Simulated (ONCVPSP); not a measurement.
# An ONCV potential for W, from input to tests

Aim: build the potential from the settings below, then test how well it stands in for the atom: other configurations, scattering, ghost states and the plane-wave cutoff that it needs.

The numbers are computed with ONCVPSP 4.0.1.1 (patched build) (PBEsol, scalar-relativistic, spin-unpolarised reference atom).

## Step 1: Settings

The settings as typed:

```
element                 : tungsten (W, Z = 74)
type                    : optimised norm-conserving Vanderbilt (ONCV)
frozen core             : [Kr] 4d10 4f14
valence charge          : 14
reference configuration : 5s2 5p6 5d4 6s2
partial waves           : 5s+6s: rc 1.40 bohr, ncon 3, nbas 6, qcut 7.4 1/bohr, 2 projectors; 5p: rc 1.15 bohr, ncon 4, nbas 7, qcut 7.6 1/bohr, 1 projector; 5d: rc 2.05 bohr, ncon 5, nbas 9, qcut 7.3 1/bohr, 2 projectors, debl 3.6 Ha
local potential         : polynomial inside 1.05 bohr (lpopt 2, dvloc0 0 Ha)
core correction         : Teter function, fcfact 4.5, rcfact 1.1
```

## Step 2: The generation run

File W.dat:

```
# ATOM AND REFERENCE CONFIGURATION
# atsym  z   nc   nv     iexc    psfile
  W 74.00   10    4  -116133      upf
#
#   n    l    f
    1    0    2.00
    2    0    2.00
    2    1    6.00
    3    0    2.00
    3    1    6.00
    3    2   10.00
    4    0    2.00
    4    1    6.00
    4    2   10.00
    4    3   14.00
    5    0    2.00
    5    1    6.00
    5    2    4.00
    6    0    2.00
#
# PSEUDOPOTENTIAL AND OPTIMIZATION
# lmax
    2
#
#   l,   rc,      ep,       ncon, nbas, qcut
    0    1.40    0.00    3    6    7.40
    1    1.15    0.00    4    7    7.60
    2    2.05    0.00    5    9    7.30
#
# LOCAL POTENTIAL
# lloc, lpopt,  rc(5),   dvloc0
    4    2    1.05    0.00
#
# VANDERBILT-KLEINMAN-BYLANDER PROJECTORs
# l, nproj, debl
    0    2    1.30
    1    1    1.20
    2    2    3.60
#
# MODEL CORE CHARGE
# icmod, fcfact, rcfact
    3    4.50    1.10
#
# LOG DERIVATIVE ANALYSIS
# epsh1, epsh2, depsh
   -4.00    5.00    0.02
#
# OUTPUT GRID
# rlmax, drl
    6.00    0.01
#
# TEST CONFIGURATIONS
# ncnf
    4
# nvcnf
#   n    l    f
    4
    5    0    2.00
    5    1    6.00
    5    2    4.00
    6    0    1.00
#
    4
    5    0    2.00
    5    1    6.00
    5    2    4.00
    6    0    0.00
#
    4
    5    0    2.00
    5    1    6.00
    5    2    3.00
    6    0    0.00
#
    5
    5    0    2.00
    5    1    6.00
    5    2    4.00
    6    0    1.00
    6    1    1.00
#
```

On the command line:

```console
$ oncvpsp.x < W.dat > W.out
```

The output, W.out (without the consistency checks and plot data):

```text
ONCVPSP  (Optimized Norm-Conservinng Vanderbilt PSeudopotential)
scalar-relativistic version 4.0.1.1, modified

#   n    l    f        energy (Ha)
    1    0    2.00    -2.5530704E+03
    2    0    2.00    -4.4066352E+02
    2    1    6.00    -3.8539598E+02
    3    0    2.00    -1.0147935E+02
    3    1    6.00    -8.5116125E+01
    3    2   10.00    -6.6296153E+01
    4    0    2.00    -2.0922913E+01
    4    1    6.00    -1.5555596E+01
    4    2   10.00    -8.7561434E+00
    4    3   14.00    -1.2214840E+00
    5    0    2.00    -2.9071632E+00
    5    1    6.00    -1.5883655E+00
    5    2    4.00    -1.6581476E-01
    6    0    2.00    -2.1116774E-01

Reference configufation results
  iterations    29
  all-electron total energy (Ha)   -1.61377668D+04

Begin loop to  construct optimized pseudo wave functions
and semi-local pseudopoentials for all angular momenta

Calculating optimized projector #   1

 for l=   0

    Fraction of norm inside rc  0.839771
    Optimizing pswf for qcut=   7.39 a_B^-1,  ecut=  27.32 Ha
    Residual kinetic energy error=  7.69D-05 Ha

    Energy error per electron        Cutoff
         Ha          eV             Ha
         0.01000     0.27211       18.40
         0.00100     0.02721       22.75
         0.00010     0.00272       27.21
         0.00001     0.00027       72.11

Calculating optimized projector #   2

 for l=   0

    Fraction of norm inside rc  0.041528
    Optimizing pswf for qcut=   7.39 a_B^-1,  ecut=  27.32 Ha
    Residual kinetic energy error=  2.77D-05 Ha

    Energy error per electron        Cutoff
         Ha          eV             Ha
         0.01000     0.27211       14.81
         0.00100     0.02721       20.77
         0.00010     0.00272       25.17
         0.00001     0.00027       36.35

Calculating optimized projector #   1

 for l=   1

    Fraction of norm inside rc  0.445991
    Optimizing pswf for qcut=   7.59 a_B^-1,  ecut=  28.79 Ha
    Residual kinetic energy error=  2.47D-03 Ha

    Energy error per electron        Cutoff
         Ha          eV             Ha
         0.01000     0.27211       23.79
         0.00100     0.02721       42.64
         0.00010     0.00272       94.66
         0.00001     0.00027      111.51

   Wellstate for l =  2  n =  8
     eigenvalue =   3.4342
     asymptotic potential =   3.9342
     half-point radius =  4.1616

Calculating optimized projector #   1

 for l=   2

    Fraction of norm inside rc  0.585631
    Optimizing pswf for qcut=   7.30 a_B^-1,  ecut=  26.62 Ha
    Residual kinetic energy error=  1.24D-07 Ha

    Energy error per electron        Cutoff
         Ha          eV             Ha
         0.01000     0.27211       10.91
         0.00100     0.02721       14.67
         0.00010     0.00272       17.92
         0.00001     0.00027       20.52

Calculating optimized projector #   2

 for l=   2

    Fraction of norm inside rc  0.125740
    Optimizing pswf for qcut=   7.30 a_B^-1,  ecut=  26.62 Ha
    Residual kinetic energy error=  7.65D-07 Ha

    Energy error per electron        Cutoff
         Ha          eV             Ha
         0.01000     0.27211       13.01
         0.00100     0.02721       16.51
         0.00010     0.00272       19.32
         0.00001     0.00027       21.70

Construct Vanderbilt / Kleinmman-Bylander projectors

B matrix Hermiticity error, ll=   0
   1   2    3.7544E-04

  Orthonormal projector coefficients  1.2068E+01  1.8511E+00

B matrix Hermiticity error, ll=   2
   1   2    2.5342E-04

  Orthonormal projector coefficients  4.1818E+00  7.3970E-01

Model core correction analysis
  based on d2Exc/dn_idn_j

d2excae - all-electron derivatives

   -2.773688D-02   -2.427515D-02   -1.048934D-02   -1.660362D-03
   -2.427517D-02   -2.438046D-02   -1.407583D-02   -2.738503D-03
   -1.048938D-02   -1.407583D-02   -1.767454D-02   -1.305396D-02
   -1.660344D-03   -2.738362D-03   -1.305162D-02   -2.394002D-02

d2excps - pseudofunction derivatives with no core correction

   -4.631294D-02   -3.527904D-02   -1.369877D-02   -3.184938D-03
   -3.528028D-02   -3.232150D-02   -1.657772D-02   -3.530087D-03
   -1.369931D-02   -1.657786D-02   -1.863696D-02   -1.334009D-02
   -3.185307D-03   -3.529992D-03   -1.333774D-02   -2.412192D-02

rms 2nd derivative error    6.569237E-03

rmatch, rhocmatch    0.9357   10.9315

Teter function model core charge with specified parameters

d2excps - pseudofunction derivatives with core correction

   -3.503293D-02   -2.987567D-02   -1.245155D-02   -2.179646D-03
   -2.987580D-02   -2.929165D-02   -1.590033D-02   -3.078389D-03
   -1.245175D-02   -1.590045D-02   -1.852463D-02   -1.323115D-02
   -2.179673D-03   -3.078257D-03   -1.322880D-02   -2.403066D-02

rms 2nd derivative error    3.122582E-03

Pseudoatom total energy  -68.061501

Diagnostic tests using Vanderbilt-Kleinman-Bylander pseudopotentials
  1 or more projectors used as specified by nproj input data

   l    rcore       rmatch      e in        delta e   norm test  slope test

   0   1.4054158   1.4480872  -2.9071632   0.0000419   1.0002212   1.0002487
   0   1.4054158   1.4480872  -0.2111677   0.0000069   1.0000693   1.0000701

   1   1.1536431   1.1886702  -1.5883655  -0.0000219   1.0000011   1.0000702

   2   2.0609886   2.1235647  -0.1658148   0.0000003   1.0000452   1.0000526
   2   2.0609886   2.1235647   3.4341852   0.0000762   1.0002129   1.0002129

 Testing for bound ghosts
   n   l    E NL Schr. Eq   E Basis Diag.   E Cutoff

   1   0       -2.907121       -2.907127     64.58
   2   0       -0.211161       -0.066368     64.58

   2   1       -1.588387       -1.585413    115.21

   3   2       -0.165814       -0.163202    104.28

 Testing for highly-localized positive-energy ghosts
       l    <radius>/rc     E Basis Diag.   E Cutoff

       0        0.762902        9.348067     64.58  WARNING - GHOST(+)

Test configuration 0

   n   l     f        eae           eps        diff
   1   0  2.0000-2553.07035594
   2   0  2.0000 -440.66351666
   2   1  6.0000 -385.39597653
   3   0  2.0000 -101.47934596
   3   1  6.0000  -85.11612531
   3   2 10.0000  -66.29615277
   4   0  2.0000  -20.92291347
   4   1  6.0000  -15.55559620
   4   2 10.0000   -8.75614341
   4   3 14.0000   -1.22148396
   5   0  2.0000   -2.90716324   -2.90712139    4.19D-05
   5   1  6.0000   -1.58836548   -1.58838743   -2.19D-05
   5   2  4.0000   -0.16581476   -0.16581448    2.75D-07
   6   0  2.0000   -0.21116774   -0.21116083    6.91D-06

    Total energies and differences
      AE_ref= -1.61377668D+04  AE_tst= -1.61377668D+04  dif=  0.00D+00
      PS_ref= -6.80615009D+01  PS_tst= -6.80615009D+01  dif=  5.68D-14
      PSP excitation error= -5.68D-14

Test configuration 1

   n   l     f        eae           eps        diff
   1   0  2.0000-2553.34794314
   2   0  2.0000 -440.93914128
   2   1  6.0000 -385.67166444
   3   0  2.0000 -101.75520246
   3   1  6.0000  -85.39198435
   3   2 10.0000  -66.57187193
   4   0  2.0000  -21.19886373
   4   1  6.0000  -15.83150839
   4   2 10.0000   -9.03193799
   4   3 14.0000   -1.49722056
   5   0  2.0000   -3.18310347   -3.18348171   -3.78D-04
   5   1  6.0000   -1.86511545   -1.86526198   -1.47D-04
   5   2  4.0000   -0.43272265   -0.43270341    1.92D-05
   6   0  1.0000   -0.44926419   -0.44925504    9.15D-06

    Total energies and differences
      AE_ref= -1.61377668D+04  AE_tst= -1.61374388D+04  dif=  3.28D-01
      PS_ref= -6.80615009D+01  PS_tst= -6.77333972D+01  dif=  3.28D-01
      PSP excitation error= -1.13D-04

Test configuration 2

   n   l     f        eae           eps        diff
   1   0  2.0000-2553.66649533
   2   0  2.0000 -441.25502651
   2   1  6.0000 -385.98764635
   3   0  2.0000 -102.07105197
   3   1  6.0000  -85.70783942
   3   2 10.0000  -66.88758844
   4   0  2.0000  -21.51478328
   4   1  6.0000  -16.14738693
   4   2 10.0000   -9.34766730
   4   3 14.0000   -1.81273455
   5   0  2.0000   -3.49822522   -3.49942299   -1.20D-03
   5   1  6.0000   -2.18009576   -2.18053847   -4.43D-04
   5   2  4.0000   -0.73153378   -0.73142724    1.07D-04

    Total energies and differences
      AE_ref= -1.61377668D+04  AE_tst= -1.61368620D+04  dif=  9.05D-01
      PS_ref= -6.80615009D+01  PS_tst= -6.71564622D+01  dif=  9.05D-01
      PSP excitation error= -2.32D-04

Test configuration 3

   n   l     f        eae           eps        diff
   1   0  2.0000-2554.14547189
   2   0  2.0000 -441.73581514
   2   1  6.0000 -386.46845971
   3   0  2.0000 -102.54892266
   3   1  6.0000  -86.18572487
   3   2 10.0000  -67.36599867
   4   0  2.0000  -21.99217960
   4   1  6.0000  -16.62490486
   4   2 10.0000   -9.82536995
   4   3 14.0000   -2.28938282
   5   0  2.0000   -3.96917981   -3.97280829   -3.63D-03
   5   1  6.0000   -2.64079112   -2.64294073   -2.15D-03
   5   2  3.0000   -1.14391087   -1.14429969   -3.89D-04

    Total energies and differences
      AE_ref= -1.61377668D+04  AE_tst= -1.61359284D+04  dif=  1.84D+00
      PS_ref= -6.80615009D+01  PS_tst= -6.62226343D+01  dif=  1.84D+00
      PSP excitation error= -4.67D-04

Test configuration 4

   n   l     f        eae           eps        diff
   1   0  2.0000-2553.13002634
   2   0  2.0000 -440.72223811
   2   1  6.0000 -385.45468337
   3   0  2.0000 -101.53832944
   3   1  6.0000  -85.17510312
   3   2 10.0000  -66.35505602
   4   0  2.0000  -20.98201948
   4   1  6.0000  -15.61467738
   4   2 10.0000   -8.81515537
   4   3 14.0000   -1.28046812
   5   0  2.0000   -2.96634779   -2.96559973    7.48D-04
   5   1  6.0000   -1.64762284   -1.64673322    8.90D-04
   5   2  4.0000   -0.21787809   -0.21698380    8.94D-04
   6   0  1.0000   -0.24966778   -0.24904224    6.26D-04
   6   1  1.0000   -0.07781487   -0.07830566   -4.91D-04

    Total energies and differences
      AE_ref= -1.61377668D+04  AE_tst= -1.61375997D+04  dif=  1.67D-01
      PS_ref= -6.80615009D+01  PS_tst= -6.78953656D+01  dif=  1.66D-01
      PSP excitation error=  9.11D-04
```

Wall time 6.8 s (1 thread of Neoverse-N1, shared host).

All-electron and pseudo partial waves u(r) = r·R(r), from the program's wave files:

```csv
r (bohr),5s AE,5s PS,5p AE,5p PS
0.103,0.1783,0.0544,0.2053,0.0081
0.205,0.1703,0.1296,0.1531,0.0374
0.308,-0.5296,0.2411,-0.4189,0.0989
0.410,-0.5469,0.3889,-0.5169,0.1964
0.513,-0.0953,0.5646,-0.2288,0.3300
0.615,0.4215,0.7443,0.1725,0.4910
0.718,0.8208,0.9064,0.5357,0.6692
0.820,1.0531,1.0258,0.7969,0.8361
0.923,1.1465,1.0904,0.9573,0.9639
1.025,1.1385,1.0948,1.0300,1.0304
1.128,1.0668,1.0450,1.0384,1.0384
1.230,0.9619,0.9554,1.0025,1.0025
1.332,0.8435,0.8429,0.9392,0.9392
1.435,0.7235,0.7233,0.8599,0.8599
1.538,0.6107,0.6105,0.7741,0.7741
1.640,0.5101,0.5100,0.6888,0.6888
1.743,0.4211,0.4210,0.6060,0.6060
1.845,0.3457,0.3456,0.5296,0.5296
1.948,0.2814,0.2814,0.4593,0.4593
2.050,0.2284,0.2284,0.3969,0.3969
2.153,0.1842,0.1842,0.3410,0.3410
2.255,0.1484,0.1483,0.2924,0.2924
2.358,0.1189,0.1189,0.2496,0.2496
2.460,0.0952,0.0952,0.2129,0.2129
2.562,0.0761,0.0761,0.1812,0.1812
2.665,0.0606,0.0606,0.1537,0.1537
```

Densities times 4π (e/bohr³); a dash where the program caps the true core:

```
r (bohr)  pseudo valence  true core  model core
   0.103          0.6446          –       47.66
   0.308           2.029          –       36.97
   0.513           5.486          –       21.98
   0.718           9.473      53.82       9.712
   0.923           10.68      11.95       3.003
   1.128           8.145      3.118      0.5704
   1.332           4.967     0.9523     0.04658
   1.538            2.81     0.3184   9.991e-06
   1.743            1.62     0.1143   0.0009985
   1.948          0.9875      0.043   0.0001152
   2.153           0.643    0.01677   2.721e-05
   2.358          0.4428   0.006738   3.078e-05
   2.562          0.3176   0.002787   6.249e-08
```

## Step 3: Transferability, from the output's test configurations

The tests as a table, with energies relative to 5s2 5p6 5d4 6s2.

```csv
valence configuration,charge,ΔE all-electron (eV),error AE − PS (meV)
5s2 5p6 5d4 6s1,+1,8.925,-3.1
5s2 5p6 5d4 6s0,+2,24.621,-6.3
5s2 5p6 5d3 6s0,+3,50.025,-13
5s2 5p6 5d4 6s1 6p1,0,4.546,+25
```

## Step 4: Logarithmic derivatives

Taken from the files of the generation run. The phase is arctan(r·R′/R) of the radial function R, unwrapped, with energies in Ha. A pole is an energy at which the radial function vanishes at the test radius. The pseudo phase is shifted by a multiple of π to meet the all-electron one at the reference energy. Levels narrower than the energy grid can be missing from the poles. The last column is the largest difference on the grid between −0.5 and +0.5 Ha.

```tsv
channel	radius (bohr)	reference (Ha)	poles AE	poles PS	window around the reference with phases within 0.05 rad (Ha)	largest difference near zero (rad)
s	1.42	-0.21	-1.43	-1.43	the whole range	0.000
p	1.17	-1.59	4.33	3.33	below 3.8	0.008
d	2.09	-0.17	0.67	0.67	the whole range	0.000
```

Phases (rad) along the scan:

```csv
E (Ha),p AE,p PS,s AE,s PS
-3.98,0.483,0.456,-0.269,-0.269
-3.50,0.209,0.185,-0.902,-0.902
-3.02,-0.126,-0.142,-1.221,-1.221
-2.54,-0.462,-0.469,-1.385,-1.385
-2.06,-0.738,-0.740,-1.484,-1.484
-1.58,-0.940,-0.940,-1.553,-1.553
-1.10,-1.085,-1.086,-1.606,-1.606
-0.62,-1.190,-1.192,-1.650,-1.650
-0.14,-1.268,-1.273,-1.692,-1.692
0.34,-1.329,-1.337,-1.733,-1.733
0.82,-1.377,-1.388,-1.777,-1.777
1.30,-1.417,-1.431,-1.827,-1.827
1.78,-1.450,-1.469,-1.889,-1.890
2.26,-1.479,-1.503,-1.972,-1.973
2.74,-1.504,-1.534,-2.090,-2.093
3.22,-1.526,-1.564,-2.276,-2.284
3.70,-1.546,-1.595,-2.591,-2.611
4.18,-1.565,-1.627,-3.084,-3.127
4.66,-1.583,-1.664,-3.614,-3.663
```

## Step 5: Plane-wave cutoff and ghosts

From the same output: the cutoffs (Ha) at which the residual kinetic energy of the hardest occupied pseudo-wave falls to 1 and 0.1 mHa per electron are 43 Ha and 95 Ha.

The program's own ghost test: no bound ghost flagged; GHOST(+) flagged for s at 254.4 eV.

Cutoff (Ha) at which the first wave of each channel reaches a given error (Ha per electron):

```csv
error,s,p,d
1.0e-02,18.4,23.8,10.9
3.2e-03,20.8,27.9,12.9
1.0e-03,22.7,42.6,14.7
3.2e-04,24.8,78.8,16.3
1.0e-04,27.2,94.7,17.9
3.2e-05,48.3,104.2,19.2
1.0e-05,72.1,111.5,20.5
```

## Step 6: Outcome

| quantity | value |
| --- | --- |
| cutoffs for 1 and 0.1 mHa per electron, occupied waves | 43 Ha and 95 Ha |
| bound ghosts | none found |
| GHOST(+) flags | s at 254 eV |
| largest test error (AE − PS) | +25 meV, for 5s2 5p6 5d4 6s1 6p1 |
| largest phase difference near zero energy, channels read | 0.008 rad |
| rms error of d²Exc/dn², without and with the model core | 6.57 and 3.12 mHa |

The worst unpolarised test, 5s2 5p6 5d4 6s1 6p1, is off by 25 meV on 4.5 eV; by total energies transferability rates as good. By its cutoff, 43 Ha for the looser tolerance, it is hard. The 5p wave sets it; 5s needs 23 Ha. No bound ghost shows below the valence levels. Near zero energy the phases of the channels with partial waves agree within 0.008 rad. The program also flags highly localised states, GHOST(+) (s). Note that the frozen 4f shell (-33 eV) lies no deeper than the valence 5s shell (-79 eV). All of this concerns the isolated atom, not yet a solid.
